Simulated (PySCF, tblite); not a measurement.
**C6H10OSi2: geometry, infrared bands and NMR shifts**

What infrared bands and NMR shifts should C6H10OSi2 (`C=CCC1=CC(=O)[SiH2][SiH2]1`) show?

Computed with tblite 0.8.0 and PySCF 2.14.0, with density-fitted response routines of our own, on a single molecule in the gas phase. Atoms are numbered from 0 throughout.

### Step 1. The molecule as given

19 atoms, charge 0, multiplicity 1; geometry from: force field or distance geometry start.

Bonds of the start (Å): C0–C1 1.35, C1–C2 1.48, C2–C3 1.51, C3–C4 1.35, C4–C5 1.48, C5–O6 1.22, C5–Si7 1.89, Si7–Si8 2.31, Si8–C3 1.88, C0–H9 1.09, C0–H10 1.08, C1–H11 1.09, C2–H12 1.09, C2–H13 1.10, C4–H14 1.09, Si7–H15 1.50, Si7–H16 1.50, Si8–H17 1.48, Si8–H18 1.49.

### Step 2. Relaxing the molecule with GFN2-xTB

What the job is given:

```
{"job": {"kind": "relax", "xc": "GFN2-xTB", "basis": "xTB"}, "charge": 0, "multiplicity": 1}
C      3.273100    -0.143400     0.388100
C      2.200800    -0.489500    -0.361300
C      1.181200     0.463700    -0.862300
C     -0.198800     0.170600    -0.331700
C     -1.149000    -0.491400    -1.016000
C     -2.490600    -0.724800    -0.425000
O     -3.385500    -1.307700    -1.007400
Si    -2.772100    -0.064400     1.326100
Si    -0.622900     0.784100     1.397800
H      3.439500     0.889100     0.682700
H      3.977200    -0.887400     0.722100
H      2.075200    -1.544600    -0.618100
H      1.158500     0.394100    -1.951200
H      1.453600     1.505900    -0.650200
H     -0.998600    -0.861000    -2.025800
H     -2.991200    -1.125700     2.367900
H     -3.803300     1.016000     1.419500
H      0.222500     0.148900     2.438100
H     -0.579400     2.276600     1.440600
```

Launch:

```sh
$ OMP_NUM_THREADS=1 python probes_run.py task.json out
```

The driver reads the jobs from task.json and runs them one after another.

What it wrote:

```text
step      E/eV     max force
  0    -690.12892    2.156
  1    -690.21899    1.685
  2    -690.27753    0.495
  3    -690.30560    0.335
  4    -690.32008    0.300
  5    -690.33624    0.348
  6    -690.35304    0.300
  7    -690.36712    0.319
  8    -690.37808    0.319
  9    -690.38768    0.231
 10    -690.39607    0.261
 11    -690.40219    0.156
 12    -690.40581    0.145
 13    -690.40797    0.117
 14    -690.40928    0.086
 15    -690.41015    0.064
 16    -690.41072    0.060
 17    -690.41120    0.054
 18    -690.41162    0.048
 19    -690.41198    0.044
 20    -690.41229    0.041
 21    -690.41261    0.044
 22    -690.41295    0.036
 23    -690.41332    0.052
 24    -690.41369    0.051
 25    -690.41403    0.039
 26    -690.41432    0.036
 27    -690.41458    0.035
 28    -690.41487    0.044
 29    -690.41520    0.047
 30    -690.41553    0.034
 31    -690.41580    0.036
 32    -690.41606    0.041
 33    -690.41636    0.045
 34    -690.41675    0.052
 35    -690.41713    0.043
 36    -690.41737    0.035
 37    -690.41750    0.023
 38    -690.41758    0.018
 39    -690.41765    0.016
 40    -690.41770    0.014
 41    -690.41775    0.018
 42    -690.41781    0.021
 43    -690.41788    0.020
 44    -690.41795    0.020
 45    -690.41800    0.018
 46    -690.41804    0.015
 47    -690.41808    0.014
 48    -690.41812    0.018
 49    -690.41817    0.015
 50    -690.41820    0.012
 51    -690.41822    0.012
 52    -690.41824    0.010
```

Relaxation path: (not every step is listed)

| step | energy from step 0 (eV) | largest force (eV/Å) |
| --- | --- | --- |
| 0 | 0.0000 | 2.1561 |
| 1 | -0.0901 | 1.6851 |
| 2 | -0.1486 | 0.4952 |
| 3 | -0.1767 | 0.3351 |
| 4 | -0.1912 | 0.3002 |
| 5 | -0.2073 | 0.3480 |
| 6 | -0.2241 | 0.2999 |
| 7 | -0.2382 | 0.3192 |
| 8 | -0.2492 | 0.3191 |
| 11 | -0.2733 | 0.1565 |
| 14 | -0.2804 | 0.0860 |
| 17 | -0.2823 | 0.0542 |
| 20 | -0.2834 | 0.0406 |
| 23 | -0.2844 | 0.0524 |
| 26 | -0.2854 | 0.0356 |
| 29 | -0.2863 | 0.0468 |
| 32 | -0.2871 | 0.0408 |
| 35 | -0.2882 | 0.0430 |
| 38 | -0.2887 | 0.0182 |
| 41 | -0.2888 | 0.0179 |
| 44 | -0.2890 | 0.0202 |
| 47 | -0.2892 | 0.0145 |
| 48 | -0.2892 | 0.0178 |
| 49 | -0.2893 | 0.0148 |
| 50 | -0.2893 | 0.0124 |
| 51 | -0.2893 | 0.0124 |
| 52 | -0.2893 | 0.0097 |

Distances of close pairs at the start and the end, largest changes first:

| bond | before (Å) | after (Å) | change (Å) |
| --- | --- | --- | --- |
| C5–Si7 | 1.893 | 1.941 | +0.049 |
| Si7–H15 | 1.503 | 1.464 | -0.039 |
| C0–C1 | 1.353 | 1.319 | -0.034 |
| Si7–H16 | 1.496 | 1.464 | -0.032 |
| Si8–H18 | 1.494 | 1.470 | -0.024 |
| C3–Si8 | 1.883 | 1.907 | +0.023 |
| C1–C2 | 1.483 | 1.501 | +0.018 |
| C4–C5 | 1.484 | 1.467 | -0.017 |

The end geometry stands in the next job.

### Step 3. Harmonic vibrations with GFN2-xTB

What the job is given:

```
{"job": {"kind": "ir", "xc": "GFN2-xTB", "basis": "xTB"}, "charge": 0, "multiplicity": 1}
C      3.171565    -0.150869     0.409883
C      2.135531    -0.484754    -0.335311
C      1.154595     0.492113    -0.915075
C     -0.195772     0.231887    -0.321589
C     -1.138101    -0.446054    -0.990917
C     -2.452291    -0.745574    -0.411137
O     -3.299146    -1.381465    -1.008229
Si    -2.720427    -0.050414     1.381219
Si    -0.583416     0.807711     1.454463
H      3.393466     0.876844     0.646721
H      3.849338    -0.888193     0.805531
H      1.928645    -1.523174    -0.559902
H      1.124499     0.366712    -2.002074
H      1.472287     1.510130    -0.681808
H     -0.974910    -0.806775    -2.001899
H     -3.077250    -1.160069     2.266642
H     -3.851364     0.879372     1.356833
H      0.420579     0.220286     2.349806
H     -0.367634     2.261538     1.490723
```

What it wrote:

```text
mode    cm-1     km/mol
  1      27.4      0.75
  2      30.8      1.64
  3      55.8      0.25
  4     114.9      1.09
  5     196.9      2.36
  6     243.4      3.38
  7     276.3     10.82
  8     318.1     37.04
  9     357.0      6.08
 10     389.1      1.75
 11     401.0      0.48
 12     407.5      1.14
 13     443.5      3.04
 14     474.7      9.15
 15     517.3     18.76
 16     557.4     38.73
 17     573.2     14.01
 18     584.1    264.94
 19     603.6     38.05
 20     653.3    110.66
 21     677.3     23.42
 22     708.8     76.01
 23     782.7    290.08
 24     812.7    100.37
 25     862.2     12.06
 26     894.8     11.35
 27     915.6      4.08
 28     960.0     16.94
 29    1021.5     15.67
 30    1072.4      1.17
 31    1128.6     77.91
 32    1143.2     41.12
 33    1180.9      5.48
 34    1255.6      2.24
 35    1273.5      3.01
 36    1294.1     10.55
 37    1411.3      3.94
 38    1463.7      1.96
 39    1607.4    142.22
 40    1687.0    293.70
 41    1713.7     13.87
 42    2183.5    230.90
 43    2209.4    122.19
 44    2238.8    547.25
 45    2246.0    181.49
 46    2938.7     35.41
 47    2977.4     20.89
 48    3012.2     57.90
 49    3057.1     27.78
 50    3099.3     18.73
 51    3125.2     45.83
```

Which atoms move in the most intense modes:

| cm⁻¹ | km/mol | atoms |
| --- | --- | --- |
| 584 | 264.9 | H15 23 %, H16 22 %, H18 17 %, H17 15 % |
| 783 | 290.1 | H16 35 %, H15 35 %, H18 13 %, H17 13 % |
| 1607 | 142.2 | C4 45 %, C3 45 % |
| 1687 | 293.7 | C5 56 %, O6 38 % |
| 2184 | 230.9 | H18 82 %, H17 11 % |
| 2209 | 122.2 | H17 80 %, H18 13 % |
| 2239 | 547.2 | H16 70 %, H15 20 % |
| 2246 | 181.5 | H15 74 %, H16 22 % |

### Step 4. Chemical shifts: PBE0/pcSseg-1

Same as in step 3 but for these lines:

```diff
@@ -1,2 +1,2 @@
-{"job": {"kind": "ir", "xc": "GFN2-xTB", "basis": "xTB"}, "charge": 0, "multiplicity": 1}
+{"job": {"kind": "nmr", "xc": "PBE0", "basis": "pcSseg-1"}, "charge": 0, "multiplicity": 1}
 C      3.171565    -0.150869     0.409883
```

With the program's defaults for keys left out, this is: GIAO PBE0/pcSseg-1 NMR shielding, non-relativistic, gas phase.

What it wrote:

```text
coarse grid: 17056 points
cycle   1  E = -887.9481116254  dE =  1.177e+00  |g| = 7.839e-01  |ddm| = 4.105e+00
cycle   2  E = -887.3209435471  dE =  6.272e-01  |g| = 1.866e+00  |ddm| = 3.370e+00
cycle   3  E = -888.0681959795  dE = -7.473e-01  |g| = 2.131e-01  |ddm| = 2.908e+00
cycle   4  E = -888.0770924557  dE = -8.896e-03  |g| = 1.205e-01  |ddm| = 3.653e-01
cycle   5  E = -888.0804569687  dE = -3.365e-03  |g| = 4.715e-02  |ddm| = 1.503e-01
cycle   6  E = -888.0809668200  dE = -5.099e-04  |g| = 1.137e-02  |ddm| = 4.364e-02
cycle   7  E = -888.0809993941  dE = -3.257e-05  |g| = 3.723e-03  |ddm| = 1.590e-02
cycle   8  E = -888.0810024461  dE = -3.052e-06  |g| = 1.240e-03  |ddm| = 4.579e-03
final grid: 156032 points
cycle   9  E = -888.1446452342  dE = -1.510e-05  |g| = 1.355e-02  |ddm| = 3.423e-02
cycle  10  E = -888.1445192513  dE =  1.260e-04  |g| = 2.824e-02  |ddm| = 3.857e-02
cycle  11  E = -888.1446827404  dE = -1.635e-04  |g| = 2.880e-03  |ddm| = 2.883e-02
cycle  12  E = -888.1446846661  dE = -1.926e-06  |g| = 2.736e-04  |ddm| = 2.848e-03
cycle  13  E = -888.1446846769  dE = -1.079e-08  |g| = 1.633e-04  |ddm| = 4.159e-04
cycle  14  E = -888.1446846836  dE = -6.709e-09  |g| = 3.793e-05  |ddm| = 1.743e-04
cycle  15  E = -888.1446846839  dE = -3.349e-10  |g| = 1.164e-05  |ddm| = 5.406e-05
converged SCF energy = -888.1446846839

GIAO shielding tensors (ppm)
atom      isotropic    diamagn.    paramagn.     s11        s22        s33       span
  0 C       61.256     253.211    -191.955    -51.022     77.681    157.109    208.131
  1 C       42.171     257.291    -215.121    -75.979     52.205    150.285    226.264
  2 C      136.115     246.770    -110.655    117.967    141.857    148.521     30.554
  3 C        4.880     265.762    -260.882   -120.329    -31.604    166.573    286.902
  4 C       26.655     253.196    -226.540    -68.532     34.224    114.274    182.806
  5 C      -49.518     253.367    -302.885   -127.071    -82.751     61.268    188.338
  6 O     -503.332     395.773    -899.105  -1383.846   -454.730    328.579   1712.425
  7 Si     450.884     880.779    -429.895    422.389    439.323    490.940     68.552
  8 Si     433.281     882.606    -449.326    398.365    426.389    475.089     76.724
  9 H       26.033      30.972      -4.939     22.271     26.025     29.804      7.533
 10 H       26.178      28.616      -2.438     23.134     25.509     29.891      6.757
 11 H       25.922      32.406      -6.484     22.977     26.005     28.784      5.806
 12 H       27.975      31.621      -3.646     24.465     26.809     32.650      8.184
 13 H       28.478      32.598      -4.120     26.159     27.911     31.364      5.205
 14 H       24.828      34.175      -9.347     21.185     24.603     28.696      7.511
 15 H       27.903      28.843      -0.940     24.784     25.453     33.472      8.688
 16 H       27.809      28.554      -0.745     24.707     25.349     33.372      8.665
 17 H       27.207      30.322      -3.115     23.202     26.966     31.454      8.252
 18 H       27.583      29.952      -2.369     24.036     25.934     32.780      8.745
```

Wall time 3.2 min (1 thread of Intel Xeon at 2.50GHz, shared host); peak memory 1.1 GiB.

Shifts follow as δ = σ(reference) − σ, with reference shieldings (ppm) from runs at the same level and on the same kind of geometry: 1H TMS 31.72, 13C TMS 186.9, 29Si TMS 349.2, 17O H2O 336.1. The references are single molecules in the gas phase, so shifts against H2O, NH3 or PH3 are not on the usual liquid scales. Atoms listed in one row are averaged.

| atoms | environment | σ (ppm) | δ (ppm) | δ scaled to CDCl3 |
| --- | --- | --- | --- | --- |
| C5 | carbonyl carbon | -49.5 | 236.4 | 228.9 |
| C3 | β carbon of a C=C–C=O unit | 4.9 | 182.0 | 175.8 |
| C4 | α carbon of a C=C–C=O unit | 26.7 | 160.3 | 154.5 |
| C1 | alkene CH | 42.2 | 144.8 | 139.4 |
| C0 | terminal =CH2 carbon | 61.3 | 125.7 | 120.7 |
| C2 | allylic sp3 CH2 | 136.1 | 50.8 | 47.7 |
| H14 | hydrogen on an α carbon of a C=C–C=O unit | 24.83 | 6.89 | 6.60 |
| H11 | hydrogen on an alkene CH | 25.92 | 5.80 | 5.57 |
| H9 | hydrogen on a terminal =CH2 carbon | 26.03 | 5.68 | 5.46 |
| H10 | hydrogen on a terminal =CH2 carbon | 26.18 | 5.54 | 5.33 |
| H17, H18 | hydrogen on a silicon bonded to C, Si, in a 5-membered ring | 27.40 | 4.32 | – |
| H15, H16 | hydrogen on a silicon bonded to C, Si, in a 5-membered ring | 27.86 | 3.86 | – |
| H12, H13 | hydrogen on an allylic sp3 CH2 | 28.23 | 3.49 | 3.40 |
| O6 | carbonyl oxygen | -503.3 | 839.4 | – |
| Si8 | silicon bonded to C, Si, 2 H, in a 5-membered ring | 433.3 | -84.1 | – |
| Si7 | silicon bonded to C, Si, 2 H, in a 5-membered ring | 450.9 | -101.7 | – |

The scaled column applies a straight-line fit of computed shieldings to shifts measured in CDCl3 (root-mean-square error 0.16 ppm for H, 1.9 ppm for C).

The run also stored atomic charges by several schemes (e):

| atoms | Mulliken | IAO | Hirshfeld | ESP fit |
| --- | --- | --- | --- | --- |
| C0 | -0.14 | -0.32 | -0.10 | -0.52 |
| C1 | -0.23 | -0.13 | -0.03 | -0.02 |
| C2 | -0.09 | -0.26 | -0.07 | -0.26 |
| C3 | -0.49 | -0.19 | -0.05 | -0.05 |
| C4 | -0.03 | -0.20 | -0.06 | -0.29 |
| C5 | 0.05 | 0.14 | 0.06 | 0.46 |
| O6 | -0.35 | -0.39 | -0.23 | -0.45 |
| Si7 | 0.32 | 0.38 | 0.23 | 0.09 |
| Si8 | 0.39 | 0.41 | 0.23 | 0.18 |

Mayer bond orders: C0–C1 1.98, C1–C2 1.01, C2–C3 1.04, C3–C4 1.71, C4–C5 1.01, C5–O6 1.89, C5–Si7 0.83, Si7–Si8 0.91, Si8–C3 0.83.

Ring of atoms C3, C4, C5, Si7, Si8: NICS(0) 2.3, NICS(1) -2.3, NICS(1)zz -1.2 ppm.

The fields below are evaluated on a grid from the run's orbitals.

Frontier orbitals at PBE0/pcSseg-1, with the share of their density that lies nearest to each atom:

| orbital | energy (eV) | lies on |
| --- | --- | --- |
| HOMO | -6.71 | O6 50 %; Si7 13 %; C5 13 % |
| LUMO | -2.02 | C3, C5 about 25 % each; O6 21 %; C4 10 % |

ELF in a plane through or near 6 of the atoms.

Ten even steps from '0' (0.00) to '9' (1.00):
```
0000000000000000000000000000
0000000000000000000000000000
0000000000000000000000000000
0000000000026741000000000000
0000000000079995211100000000
0000000000089998455321000000
0000001210059996587433200000
0000025654105852594114310000
0000156258600243461641310000
0000154378710364134212200000
0000146866230464138961000000
0000146751520487563431000000
0000045456500166683578730000
0000001112100057622768840000
0000000000000089702888720000
0000000000000189601676300000
0000000000000035300332000000
0000000000000000000000000000
0000000000000000000000000000
0000000000000000000000000000
```
The map spans 13.0 Å across and 10.0 Å up, centred on the molecule. Atoms in the plane (x, y in Å): C0 (-3.1, 0.4), C1 (-2.1, -0.5), C5 (2.4, -1.0), O6 (3.2, -1.9), Si7 (2.8, 0.9), H17 (-0.2, 2.1).

On the surface of density 0.002 e/bohr³ the electrostatic potential runs from -1.68 V near O6 to 1.13 V near Si8.

### Step 5. Summary of results

| quantity | value |
| --- | --- |
| strongest single infrared mode (GFN2-xTB) | 2239 cm⁻¹, 547 km/mol |
| zero-point energy (GFN2-xTB) | 83.2 kcal/mol |
| 13C shifts against TMS (PBE0/pcSseg-1) | 236.4, 182.0, 160.3, 144.8, 125.7, 50.8 ppm |
| 1H shifts against TMS (PBE0/pcSseg-1) | 6.89, 5.80, 5.68, 5.54, 4.32, 3.86, 3.49 ppm |
| 17O shifts against H2O (PBE0/pcSseg-1) | 839.4 ppm |
| 29Si shifts against TMS (PBE0/pcSseg-1) | -84.1, -101.7 ppm |
| surface potential, least and greatest | -1.68 V and 1.13 V |

What this shows: The optimisation took 52 steps and gained 0.289 eV; among the bonded pairs, C5–Si7 changed most, from 1.893 to 1.941 Å. All 51 modes are real, so the xTB geometry is a minimum. The strongest single mode, at 2239 cm⁻¹, moves mainly H16. Unscaled tight-binding wavenumbers are off by several per cent, some by more. Its intensities can rank the bands wrongly. The most deshielded hydrogen is H14 (hydrogen on an α carbon of a C=C–C=O unit), at 6.89 ppm: attached to an sp2 carbon and in the plane of the double bond. At PBE0/pcSseg-1: The largest span, 1712 ppm, is at O6, where the paramagnetic term is -899 ppm. By nearest atom (PBE0/pcSseg-1), the HOMO sits on O6 50 %; Si7 13 % and the LUMO on C3, C5 about 25 % each; O6 21 %.
